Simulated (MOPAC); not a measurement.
# LaYN2 at PM7: moving one setting at a time

Which settings matter? One reference run, then one change at a time; some changes are unwise on purpose.

Computed with MOPAC 23.2.5 (PM7, atoms fixed, no spin polarisation, unless a step's input says otherwise).

2 further runs of the same task are left out: 1 that didn't finish, 1 set aside as unsound or not needed.

**1. Starting point**

Symmetry: P3m1, No. 156, trigonal system. Conventional cell: a = 4.052 Å, b = 4.052 Å, c = 5.543 Å, α = 90.00°, β = 90.00°, γ = 120.00°. Y (site symmetry 3m) has 4 N at 2.25 to 2.36 Å as nearest neighbours. La (site symmetry 3m) has 4 N at 2.38 to 2.55 Å as nearest neighbours. N (site symmetry 3m) has 1 Y at 2.25 Å and 3 La at 2.38 Å as nearest neighbours. Around N (site symmetry 3m) lie 3 Y at 2.36 Å and 1 La at 2.55 Å.

As a file:

```xyz
4
Lattice="4.0516 0.0000 0.0000 -2.0258 3.5087 0.0000 0.0000 0.0000 5.5434" Properties=species:S:1:pos:R:3 pbc="T T T"
Y     0.0000    2.3392   -0.1289
La    2.0258    1.1696    2.5769
N     0.0000    2.3392    2.1253
N     2.0258    1.1696    5.1277
```

The structure type (ordered alloy on wurtzite lattice) is imposed and need not be the compound's stable one.

**2. The reference run**

The gap of PM6 and PM7 is a difference of Hartree-Fock-like orbital energies, with no screening; it often comes out too large, and it hangs on the parameters.

File run.mop:

```
PM7 1SCF GRADIENTS AUX(PRECISION=6) THREADS=1
crystal as a cluster of 3x3x2 conventional cells

Y -0.000000 1 2.339164 1 10.958021 1
La 2.025775 1 1.169582 1 2.576930 1
N -0.000000 1 2.339164 1 2.125251 1
N 2.025775 1 1.169582 1 5.127712 1
Y -0.000000 1 2.339164 1 5.414577 1
La 2.025775 1 1.169582 1 8.120374 1
N -0.000000 1 2.339164 1 7.668695 1
N 2.025775 1 1.169582 1 10.671156 1
Y -2.025775 1 5.847910 1 10.958021 1
La -0.000000 1 4.678328 1 2.576930 1
N -2.025775 1 5.847910 1 2.125251 1
N -0.000000 1 4.678328 1 5.127712 1
Y -2.025775 1 5.847910 1 5.414577 1
La -0.000000 1 4.678328 1 8.120374 1
N -2.025775 1 5.847910 1 7.668695 1
N -0.000000 1 4.678328 1 10.671156 1
Y -4.051551 1 9.356656 1 10.958021 1
La -2.025775 1 8.187074 1 2.576930 1
N -4.051551 1 9.356656 1 2.125251 1
N -2.025775 1 8.187074 1 5.127712 1
Y -4.051551 1 9.356656 1 5.414577 1
La -2.025775 1 8.187074 1 8.120374 1
N -4.051551 1 9.356656 1 7.668695 1
N -2.025775 1 8.187074 1 10.671156 1
Y 4.051551 1 2.339164 1 10.958021 1
La 6.077326 1 1.169582 1 2.576930 1
N 4.051551 1 2.339164 1 2.125251 1
N 6.077326 1 1.169582 1 5.127712 1
Y 4.051551 1 2.339164 1 5.414577 1
La 6.077326 1 1.169582 1 8.120374 1
N 4.051551 1 2.339164 1 7.668695 1
N 6.077326 1 1.169582 1 10.671156 1
Y 2.025775 1 5.847910 1 10.958021 1
La 4.051551 1 4.678328 1 2.576930 1
N 2.025775 1 5.847910 1 2.125251 1
N 4.051551 1 4.678328 1 5.127712 1
Y 2.025775 1 5.847910 1 5.414577 1
La 4.051551 1 4.678328 1 8.120374 1
N 2.025775 1 5.847910 1 7.668695 1
N 4.051551 1 4.678328 1 10.671156 1
Y -0.000000 1 9.356656 1 10.958021 1
La 2.025775 1 8.187074 1 2.576930 1
N -0.000000 1 9.356656 1 2.125251 1
N 2.025775 1 8.187074 1 5.127712 1
Y -0.000000 1 9.356656 1 5.414577 1
La 2.025775 1 8.187074 1 8.120374 1
N -0.000000 1 9.356656 1 7.668695 1
N 2.025775 1 8.187074 1 10.671156 1
Y 8.103101 1 2.339164 1 10.958021 1
La 10.128877 1 1.169582 1 2.576930 1
N 8.103101 1 2.339164 1 2.125251 1
N 10.128877 1 1.169582 1 5.127712 1
Y 8.103101 1 2.339164 1 5.414577 1
La 10.128877 1 1.169582 1 8.120374 1
N 8.103101 1 2.339164 1 7.668695 1
N 10.128877 1 1.169582 1 10.671156 1
Y 6.077326 1 5.847910 1 10.958021 1
La 8.103101 1 4.678328 1 2.576930 1
N 6.077326 1 5.847910 1 2.125251 1
N 8.103101 1 4.678328 1 5.127712 1
Y 6.077326 1 5.847910 1 5.414577 1
La 8.103101 1 4.678328 1 8.120374 1
N 6.077326 1 5.847910 1 7.668695 1
N 8.103101 1 4.678328 1 10.671156 1
Y 4.051551 1 9.356656 1 10.958021 1
La 6.077326 1 8.187074 1 2.576930 1
N 4.051551 1 9.356656 1 2.125251 1
N 6.077326 1 8.187074 1 5.127712 1
Y 4.051551 1 9.356656 1 5.414577 1
La 6.077326 1 8.187074 1 8.120374 1
N 4.051551 1 9.356656 1 7.668695 1
N 6.077326 1 8.187074 1 10.671156 1
Tv 12.154652 1 0.000000 1 0.000000 1
Tv -6.077326 1 10.526238 1 0.000000 1
Tv 0.000000 1 0.000000 1 11.086888 1
```

Command:

```sh
$ mopac run.mop
```

Log:

```text
be used
 *  1SCF       - DO 1 SCF AND THEN STOP
 *  THREADS=1  - MULTI-THREADING NOT USED
 *  T=         - A TIME OF 172800.0 SECONDS REQUESTED
 *  DUMP=N     - RESTART FILE WRITTEN EVERY 7200.0 SECONDS REQUESTED
 *  AUX        - OUTPUT AUXILIARY INFORMATION
 *  GRADIENTS  - ALL GRADIENTS TO BE PRINTED
 *******************************************************************************
PM7 1SCF GRADIENTS AUX(PRECISION=6) THREADS=1
 crystal as a cluster of 3x3x2 conventional cells

   ATOM   CHEMICAL          X               Y               Z
  NUMBER   SYMBOL      (ANGSTROMS)     (ANGSTROMS)     (ANGSTROMS)

     1       Y         -0.00000000  *   2.33916400  *  10.95802100  *
     2      La          2.02577500  *   1.16958200  *   2.57693000  *
     3       N         -0.00000000  *   2.33916400  *   2.12525100  *
[... 71 lines of this table left out ...]
    75      Tv          0.00000000  *   0.00000000  *  11.08688800  *

                   THE SYSTEM IS A SOLID

                UNIT CELL TRANSLATION VECTORS

              X                Y              Z
    T1 =    12.1546520      0.0000000      0.0000000
    T2 =    -6.0773260     10.5262380      0.0000000
    T3 =     0.0000000      0.0000000     11.0868880

          CARTESIAN COORDINATES

    NO.       ATOM           X           Y           Z

     1         Y         -0.0000      2.3392     10.9580
     2        La          2.0258      1.1696      2.5769
     3         N         -0.0000      2.3392      2.1253
[... 68 lines of this table left out ...]
    72         N          6.0773      8.1871     10.6712

 General Reference for PM7:
 "Optimization of Parameters for Semiempirical Methods VI: More Modifications to the
 NDDO Approximations and Re-optimization of Parameters", J. J. P. Stewart, J. Mol. Mod., 1:32, 19 (2013)

           Empirical Formula: N36 Y18 La18  =    72 atoms

      RHF CALCULATION, NO. OF DOUBLY OCCUPIED LEVELS = 144

                   THE SYSTEM IS A SOLID

                UNIT CELL TRANSLATION VECTORS

              X                Y              Z
    T1 =    12.1546520      0.0000000      0.0000000
    T2 =    -6.0773260     10.5262380      0.0000000
    T3 =     0.0000000      0.0000000     11.0868880

 -------------------------------------------------------------------------------
 PM7 1SCF GRADIENTS AUX(PRECISION=6) THREADS=1
 crystal as a cluster of 3x3x2 conventional cells

     1SCF WAS SPECIFIED, SO BFGS WAS NOT USED
     SCF FIELD WAS ACHIEVED

                              PM7 CALCULATION
                                                       MOPAC v23.2.5 Linux

          FINAL HEAT OF FORMATION =      -6078.74897 KCAL/MOL =  -25433.48569 KJ/MOL
          H.o.F. per unit cell    =       -337.70828 KCAL, for 18 unit cells, unit cell = N2 Y1 La1

          GRADIENT NORM           =       1445.42845          =       170.34538 PER ATOM
          IONIZATION POTENTIAL    =          7.676234 EV
          HOMO LUMO ENERGIES (EV) =         -7.676 -4.666
          NO. OF FILLED LEVELS    =        144
          MOLECULAR WEIGHT        =       4604.8554         POINT GROUP:  Cs

          VOLUME OF UNIT CELL     =       1418.487 CUBIC ANGSTROMS

          DENSITY                 =          5.391 GRAMS/CC
                              A   =         12.155 ANGSTROMS
                              B   =         12.155 ANGSTROMS
                              C   =         11.087 ANGSTROMS
                            ALPHA =         90.000 DEGREES
                            BETA  =         90.000 DEGREES
                            GAMMA =        120.000 DEGREES

           Pressure required to constrain translation vectors
           Tv(  73)  Pressure: -40.15 GPa
           Tv(  74)  Pressure: -40.16 GPa
           Tv(  75)  Pressure:  25.77 GPa

           Stress tensor in GPa using Voigt notation (xx, yy, zz, yz, xz, xy):
               40.165    40.165    15.702     0.006    -0.007     0.002

          SCF CALCULATIONS        =          1

          WALL-CLOCK TIME         =          1 MINUTE AND 2.787 SECONDS
          COMPUTATION TIME        =          1 MINUTE AND 2.781 SECONDS

          LARGEST ATOMIC GRADIENTS

          Atom     Label                     Cartesian Gradients           Cartesian Coordinates       |Gradient|
                                           X          Y          Z        X          Y          Z

[... 6 lines left out ...]
       FINAL  POINT  AND  DERIVATIVES
[... 201 lines left out ...]
    200         67  N    CARTESIAN Y     9.356656     -0.166479  KCAL/ANGSTROM
    201         67  N    CARTESIAN Z     2.125251   -136.316504  KCAL/ANGSTROM
    202         68  N    CARTESIAN X     6.077326     -0.621410  KCAL/ANGSTROM
    203         68  N    CARTESIAN Y     8.187074     -0.163355  KCAL/ANGSTROM
    204         68  N    CARTESIAN Z     5.127712    106.904852  KCAL/ANGSTROM
    205         69  Y    CARTESIAN X     4.051551      0.389647  KCAL/ANGSTROM
    206         69  Y    CARTESIAN Y     9.356656      0.269739  KCAL/ANGSTROM
    207         69  Y    CARTESIAN Z     5.414577     47.484076  KCAL/ANGSTROM
    208         70 La    CARTESIAN X     6.077326      0.759427  KCAL/ANGSTROM
    209         70 La    CARTESIAN Y     8.187074      0.212401  KCAL/ANGSTROM
    210         70 La    CARTESIAN Z     8.120374    -18.426544  KCAL/ANGSTROM
    211         71  N    CARTESIAN X     4.051551     -0.411597  KCAL/ANGSTROM
    212         71  N    CARTESIAN Y     9.356656     -0.199287  KCAL/ANGSTROM
    213         71  N    CARTESIAN Z     7.668695   -136.351154  KCAL/ANGSTROM
    214         72  N    CARTESIAN X     6.077326     -0.363620  KCAL/ANGSTROM
    215         72  N    CARTESIAN Y     8.187074     -0.083988  KCAL/ANGSTROM
    216         72  N    CARTESIAN Z    10.671156    106.890737  KCAL/ANGSTROM
    217         73 Tv    CARTESIAN X    12.154652    674.376208  KCAL/ANGSTROM
    218         73 Tv    CARTESIAN Y     0.000000    389.385222  KCAL/ANGSTROM
    219         73 Tv    CARTESIAN Z     0.000000   -176.876356  KCAL/ANGSTROM
    220         74 Tv    CARTESIAN X    -6.077326      0.002875  KCAL/ANGSTROM
    221         74 Tv    CARTESIAN Y    10.526238    779.024019  KCAL/ANGSTROM
    222         74 Tv    CARTESIAN Z     0.000000    177.024802  KCAL/ANGSTROM
    223         75 Tv    CARTESIAN X     0.000000     -0.119142  KCAL/ANGSTROM
    224         75 Tv    CARTESIAN Y     0.000000      0.019584  KCAL/ANGSTROM
    225         75 Tv    CARTESIAN Z    11.086888   -474.615269  KCAL/ANGSTROM

   ATOM   CHEMICAL          X               Y               Z
  NUMBER   SYMBOL      (ANGSTROMS)     (ANGSTROMS)     (ANGSTROMS)

     1       Y         -0.00000000  *   2.33916400  *  10.95802100  *
     2      La          2.02577500  *   1.16958200  *   2.57693000  *
     3       N         -0.00000000  *   2.33916400  *   2.12525100  *
[... 71 lines of this table left out ...]
    75      Tv          0.00000000  *   0.00000000  *  11.08688800  *

                             CARTESIAN COORDINATES

   1    Y       -0.000000000     2.339164000    10.958021000
   2   La        2.025775000     1.169582000     2.576930000
   3    N       -0.000000000     2.339164000     2.125251000
[... 68 lines of this table left out ...]
  72    N        6.077326000     8.187074000    10.671156000

           Empirical Formula: N36 Y18 La18  =    72 atoms

                  EIGENVALUES
 -35.96396 -33.37983 -31.48224 -31.47974 -31.47496 -31.47175 -31.46711 -31.46494
 -31.29208 -31.29062 -31.28420 -31.28242 -31.27564 -31.27460 -31.26359 -31.26298
 -31.10445 -31.10425 -29.38151 -29.38037 -29.37350 -29.37184 -29.36472 -29.36345
[... 55 lines of this table left out ...]
  90.29556  90.29561  90.38228  90.38234

              NET ATOMIC CHARGES AND DIPOLE CONTRIBUTIONS

  ATOM NO.   TYPE          CHARGE      No. of ELECS.   s-Pop       p-Pop       d-Pop
    1          Y           1.352315        1.6477     0.62757     1.01827     0.00184
    2         La           1.723998        1.2760     0.27450     0.10136     0.90015
    3          N          -1.576724        6.5767     1.79737     4.77935
[... 68 lines of this table left out ...]
   72          N          -1.500007        6.5000     1.77557     4.72443

          ATOMIC ORBITAL ELECTRON POPULATIONS

     Atom    s        px        py        pz      x^2-y^2     xz        z^2       yz        xy
    1  Y   0.62757   0.33767   0.33782   0.34278   0.00041   0.00021   0.00062   0.00021   0.00041
    2 La   0.27450   0.03182   0.03182   0.03771   0.20064   0.12287   0.25312   0.12275   0.20077
    3  N   1.79737   1.65330   1.65341   1.47265
[... 68 lines of this table left out ...]
   72  N   1.77557   1.51509   1.51525   1.69409

 **********************
 *                    *
 * JOB ENDED NORMALLY *
 *                    *
 **********************

 TOTAL JOB TIME:            62.88 SECONDS

 == MOPAC DONE ==
```

Run time: 63 s. Hardware: 1 thread of Arm Neoverse V1, shared host; peak memory 0.061 GiB.

Gap 3.01 eV. The 72 atoms of the cluster fold only a few k-points onto the zone centre, so gap and energy may not be converged in the cluster's size. The state is unphysical (a heat of formation of -84 kcal/mol an atom), so these numbers say nothing of the crystal.

**3. Change: method = MNDO**

Edit run.mop of step 2 so:

```diff
@@ -1,2 +1,2 @@
-PM7 1SCF GRADIENTS AUX(PRECISION=6) THREADS=1
+MNDO 1SCF GRADIENTS AUX(PRECISION=6) THREADS=1
 crystal as a cluster of 3x3x2 conventional cells
```

Command:

```sh
$ mopac run.mop
```

Log:

```text
[... start of the log left out ...]
    68         N          6.0773      8.1871      5.1277
    69         Y          4.0516      9.3567      5.4146
    70        La          6.0773      8.1871      8.1204
    71         N          4.0516      9.3567      7.6687
    72         N          6.0773      8.1871     10.6712

  N: (MNDO): M.J.S. DEWAR, W. THIEL, J. AM. CHEM. SOC., 99, 4899, (1977)
 DATA ARE NOT AVAILABLE FOR ELEMENT NO. 39
 DATA ARE NOT AVAILABLE FOR ELEMENT NO. 57
  (Parameters are available if AM1 SPARKLE is used)
  (Parameters are available if PM3 SPARKLE is used)
  (Parameters are available if PM6 SPARKLE is used)

          SOME ELEMENTS HAVE BEEN SPECIFIED FOR WHICH
          NO PARAMETERS ARE AVAILABLE.  CALCULATION STOPPED.

          Parameters for some elements are missing

           Empirical Formula: N36 Y18 La18  =    72 atoms

 ******************************************************************************
 *                                                                            *
 *     Error and normal termination messages reported in this calculation     *
 *                                                                            *
 * Parameters for some elements are missing                                   *
 * JOB ENDED NORMALLY                                                         *
 *                                                                            *
 ******************************************************************************

 TOTAL JOB TIME:             0.00 SECONDS

 == MOPAC DONE ==
```

Run time: 0.05 s. Hardware: 1 thread of Arm Neoverse V1, shared host; peak memory 0.014 GiB.

The program refused the job: «Parameters for some elements are missing».

**4. Change: CUTOFP = 40**

Edit run.mop of step 3 so:

```diff
@@ -1,2 +1,2 @@
-MNDO 1SCF GRADIENTS AUX(PRECISION=6) THREADS=1
+PM7 1SCF CUTOFP=40 GRADIENTS AUX(PRECISION=6) THREADS=1
 crystal as a cluster of 3x3x2 conventional cells
```

Command:

```sh
$ mopac run.mop
```

Log, shortened:

```text
[...]
           Empirical Formula: N36 Y18 La18  =    72 atoms
[...]
     SCF FIELD WAS ACHIEVED
[...]
                                                       MOPAC v23.2.5 Linux
          FINAL HEAT OF FORMATION =      -6117.98892 KCAL/MOL =  -25597.66562 KJ/MOL
          H.o.F. per unit cell    =       -339.88827 KCAL, for 18 unit cells, unit cell = N2 Y1 La1
          GRADIENT NORM           =       1382.90733          =       162.97720 PER ATOM
          IONIZATION POTENTIAL    =          7.662052 EV
          HOMO LUMO ENERGIES (EV) =         -7.662 -4.635
          NO. OF FILLED LEVELS    =        144
          MOLECULAR WEIGHT        =       4604.8554         POINT GROUP:  Cs
          VOLUME OF UNIT CELL     =       1418.487 CUBIC ANGSTROMS
          DENSITY                 =          5.391 GRAMS/CC
                              A   =         12.155 ANGSTROMS
                              B   =         12.155 ANGSTROMS
                              C   =         11.087 ANGSTROMS
[...]
              NET ATOMIC CHARGES AND DIPOLE CONTRIBUTIONS
  ATOM NO.   TYPE          CHARGE      No. of ELECS.   s-Pop       p-Pop       d-Pop
    1          Y           1.361500        1.6385     0.62274     1.01393     0.00182
    2         La           1.730232        1.2698     0.27157     0.10124     0.89696
    3          N          -1.584756        6.5848     1.79747     4.78729
    4          N          -1.508314        6.5083     1.77516     4.73316
    5          Y           1.361999        1.6380     0.62248     1.01370     0.00182
    6         La           1.730519        1.2695     0.27139     0.10124     0.89686
    7          N          -1.583462        6.5835     1.79757     4.78590
    8          N          -1.508489        6.5085     1.77525     4.73324
    9          Y           1.362614        1.6374     0.62232     1.01325     0.00182
   10         La           1.730484        1.2695     0.27143     0.10124     0.89685
   11          N          -1.581610        6.5816     1.79773     4.78388
   12          N          -1.508266        6.5083     1.77518     4.73309
[...]
 * JOB ENDED NORMALLY *
[...]
```

It took 66 s on 1 thread of Arm Neoverse V1, shared host; peak memory 0.066 GiB.

Against the reference run the gap moves by +0.02 eV and the energy by -23.6 meV/atom. The state is unphysical (a heat of formation of -85 kcal/mol an atom), so these numbers say nothing of the crystal.

**5. Change: CUTOFP = 10**

Edit run.mop of step 4 so:

```diff
@@ -1,2 +1,2 @@
-PM7 1SCF CUTOFP=40 GRADIENTS AUX(PRECISION=6) THREADS=1
+PM7 1SCF CUTOFP=10 GRADIENTS AUX(PRECISION=6) THREADS=1
 crystal as a cluster of 3x3x2 conventional cells
```

Command:

```sh
$ mopac run.mop
```

Log, shortened:

```text
[...]
           Empirical Formula: N36 Y18 La18  =    72 atoms
[...]
     SCF FIELD WAS ACHIEVED
[...]
                                                       MOPAC v23.2.5 Linux
          FINAL HEAT OF FORMATION =      -6491.00465 KCAL/MOL =  -27158.36347 KJ/MOL
          H.o.F. per unit cell    =       -360.61137 KCAL, for 18 unit cells, unit cell = N2 Y1 La1
          GRADIENT NORM           =       1292.51555          =       152.32442 PER ATOM
          IONIZATION POTENTIAL    =          7.560816 EV
          HOMO LUMO ENERGIES (EV) =         -7.561 -4.334
          NO. OF FILLED LEVELS    =        144
          MOLECULAR WEIGHT        =       4604.8554         POINT GROUP:  Cs
          VOLUME OF UNIT CELL     =       1418.487 CUBIC ANGSTROMS
          DENSITY                 =          5.391 GRAMS/CC
                              A   =         12.155 ANGSTROMS
                              B   =         12.155 ANGSTROMS
                              C   =         11.087 ANGSTROMS
[...]
              NET ATOMIC CHARGES AND DIPOLE CONTRIBUTIONS
  ATOM NO.   TYPE          CHARGE      No. of ELECS.   s-Pop       p-Pop       d-Pop
    1          Y           1.439250        1.5608     0.58147     0.97763     0.00165
    2         La           1.789774        1.2102     0.24816     0.10005     0.86201
    3          N          -1.649969        6.6500     1.79924     4.85073
    4          N          -1.580335        6.5803     1.77182     4.80851
    5          Y           1.439980        1.5600     0.58108     0.97729     0.00165
    6         La           1.790258        1.2097     0.24786     0.10004     0.86183
    7          N          -1.648538        6.6485     1.79933     4.84921
    8          N          -1.580647        6.5806     1.77193     4.80871
    9          Y           1.440466        1.5595     0.58087     0.97702     0.00165
   10         La           1.790257        1.2097     0.24784     0.10005     0.86185
   11          N          -1.647322        6.6473     1.79941     4.84791
   12          N          -1.580713        6.5807     1.77180     4.80892
[...]
 * JOB ENDED NORMALLY *
[...]
```

Wall time 47 s (1 thread of Arm Neoverse V1, shared host); peak memory 0.059 GiB.

Against the reference run the gap moves by +0.22 eV and the energy by -248.3 meV/atom. The state is unphysical (a heat of formation of -90 kcal/mol an atom), so these numbers say nothing of the crystal.

**6. Change: method = AM1**

Edit run.mop of step 5 so:

```diff
@@ -1,2 +1,2 @@
-PM7 1SCF CUTOFP=10 GRADIENTS AUX(PRECISION=6) THREADS=1
+AM1 1SCF GRADIENTS AUX(PRECISION=6) THREADS=1
 crystal as a cluster of 3x3x2 conventional cells
```

Command:

```sh
$ mopac run.mop
```

Log:

```text
[... start of the log left out ...]
    65         Y          4.0516      9.3567     10.9580
    66        La          6.0773      8.1871      2.5769
    67         N          4.0516      9.3567      2.1253
    68         N          6.0773      8.1871      5.1277
    69         Y          4.0516      9.3567      5.4146
    70        La          6.0773      8.1871      8.1204
    71         N          4.0516      9.3567      7.6687
    72         N          6.0773      8.1871     10.6712

  N: (AM1): M.J.S. DEWAR ET AL, J. AM. CHEM. SOC. 107 3902-3909 (1985)
 DATA ARE NOT AVAILABLE FOR ELEMENT NO. 39
 La: (AM1): R.O. FREIRE, ET AL, J. PHYS. CHEM. A 110 (17) (2006) 5897.

          SOME ELEMENTS HAVE BEEN SPECIFIED FOR WHICH
          NO PARAMETERS ARE AVAILABLE.  CALCULATION STOPPED.

          Parameters for some elements are missing

           Empirical Formula: N36 Y18 La18  =    72 atoms

 ******************************************************************************
 *                                                                            *
 *     Error and normal termination messages reported in this calculation     *
 *                                                                            *
 * Parameters for some elements are missing                                   *
 * JOB ENDED NORMALLY                                                         *
 *                                                                            *
 ******************************************************************************

 TOTAL JOB TIME:             0.00 SECONDS

 == MOPAC DONE ==
```

It took 0.05 s on 1 thread of Arm Neoverse V1, shared host; peak memory 0.014 GiB.

The program refused the job: «Parameters for some elements are missing».

(Part 1 of 2 ends here.)
